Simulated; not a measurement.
Debugging a rigid scan of one bond length of AlClH3NO, SMILES [NH2][Al]([OH])[Cl] (unnamed code through its Python package).

Run as a notebook:

In [1]:
```python
import dft
import matplotlib.pyplot as plt
import numpy as np
```

In [2]:
```python
mol = (
    dft.Crystal.molecule()
    .atom('N', (-0.3301, 1.3399, 0.1859))
    .atom('Al', (0.0941, -0.418, -0.2547))
    .atom('O', (1.7608, -1.021, 0.0794))
    .atom('Cl', (-1.3234, -1.7567, -1.1629))
    .atom('H', (-0.7111, 1.8196, -0.7287))
    .atom('H', (-1.1986, 1.3503, 0.8177))
    .atom('H', (1.7695, -1.3821, 1.0175))
)
```

In [3]:
```python
symbols = [site.symbol for site in mol.cartesian_sites]
start = np.array([site.position_ang for site in mol.cartesian_sites])
axis = (start[3] - start[1]) / np.linalg.norm(start[3] - start[1])
moving = [3]
lengths, energies = [1.893, 1.979, 2.065, 2.151, 2.237, 2.323, 2.409, 2.538], []
for length in lengths:
    xyz = start.copy()
    xyz[moving] += (length - np.linalg.norm(start[3] - start[1])) * axis
    point = dft.Crystal.molecule()
    for symbol, xyz in zip(symbols, xyz):
        point = point.atom(symbol, xyz.tolist())
    job = (
        point.calculation()
        .basis(gaussian='6-31G*')
        .functional('b3lyp', dispersion='d4')
        .occupations('fermi_dirac', width=0.1)
    )
    data = job.run().report
    energies.append(data['free_energy_ev'])
    print(f'r = {length:6.3f} A  E = {energies[-1]:.5f} eV  <S^2> = {abs(data["mean_field"]["state"]["spin_squared"]):.3f}')
```
```text
Traceback (most recent call last):
  File "<cell 3>", line 18, in <module>
    data = job.run().report
           ~~~~~~~^^
  ...
dft.RefusalError: invalid value for `basis.gaussian`: such a run doesn't read scf.occupations; remove what it names
```

Find the fault and give the corrected session.

The fault: in this program a Gaussian-basis run takes no smearing. The correction:

```diff
--- before
+++ after
@@
         .functional('b3lyp', dispersion='d4')
-        .occupations('fermi_dirac', width=0.1)
     )
```

Run as a notebook:

(earlier cells as before)

**Cell 3**
```python
symbols = [site.symbol for site in mol.cartesian_sites]
start = np.array([site.position_ang for site in mol.cartesian_sites])
axis = (start[3] - start[1]) / np.linalg.norm(start[3] - start[1])
moving = [3]
lengths, energies = [1.893, 1.979, 2.065, 2.151, 2.237, 2.323, 2.409, 2.538], []
for length in lengths:
    xyz = start.copy()
    xyz[moving] += (length - np.linalg.norm(start[3] - start[1])) * axis
    point = dft.Crystal.molecule()
    for symbol, xyz in zip(symbols, xyz):
        point = point.atom(symbol, xyz.tolist())
    job = (
        point.calculation()
        .basis(gaussian='6-31G*')
        .functional('b3lyp', dispersion='d4')
    )
    data = job.run().report
    energies.append(data['free_energy_ev'])
    print(f'r = {length:6.3f} A  E = {energies[-1]:.5f} eV  <S^2> = {abs(data["mean_field"]["state"]["spin_squared"]):.3f}')
```
Output:
```text
r =  1.893 A  E = -22708.50191 eV  <S^2> = 0.000
r =  1.979 A  E = -22708.85823 eV  <S^2> = 0.000
r =  2.065 A  E = -22709.01038 eV  <S^2> = 0.000
r =  2.151 A  E = -22709.02028 eV  <S^2> = 0.000
r =  2.237 A  E = -22708.93246 eV  <S^2> = 0.000
r =  2.323 A  E = -22708.77902 eV  <S^2> = 0.000
r =  2.409 A  E = -22708.58318 eV  <S^2> = 0.000
r =  2.538 A  E = -22708.24584 eV  <S^2> = 0.000
```

**Cell 4**
```python
# quartic fit about the minimum
fit = np.polynomial.Polynomial.fit(lengths, np.array(energies) - min(energies), 4).convert()
roots = [r.real for r in fit.deriv().roots() if abs(r.imag) < 1e-9 and fit.deriv(2)(r.real) > 0]
r_e = min(roots, key=lambda r: abs(r - lengths[int(np.argmin(energies))]))
print(f'minimum of the fit at {r_e:.4f} A, force constant {fit.deriv(2)(r_e):.2f} eV/A^2')
plt.figure(figsize=(4.5, 3))
plt.plot(lengths, np.array(energies) - min(energies), 'o-')
plt.xlabel('bond length (A)')
plt.ylabel('E - E(min) (eV)')
plt.tight_layout()
plt.savefig('scan.png', dpi=100)
```
Output:
```text
minimum of the fit at 2.1138 A, force constant 15.77 eV/A^2
```

Total energies depend on the basis set; only differences at equal settings carry meaning. The rest of the molecule is held rigid at a force-field or estimated start geometry, and the basis set is modest; single-reference methods fail as a bond breaks. b3lyp holds the VWN-RPA fit, as in Gaussian; the form of ORCA and Turbomole is b3lyp5. The orbitals are restricted, so S² is zero by construction. Finished in 20 s on 1 thread of Arm Neoverse V1 (shared host), peak memory 0.24 GiB.

(Lines on the test bed's own set-up are left out of the output.)
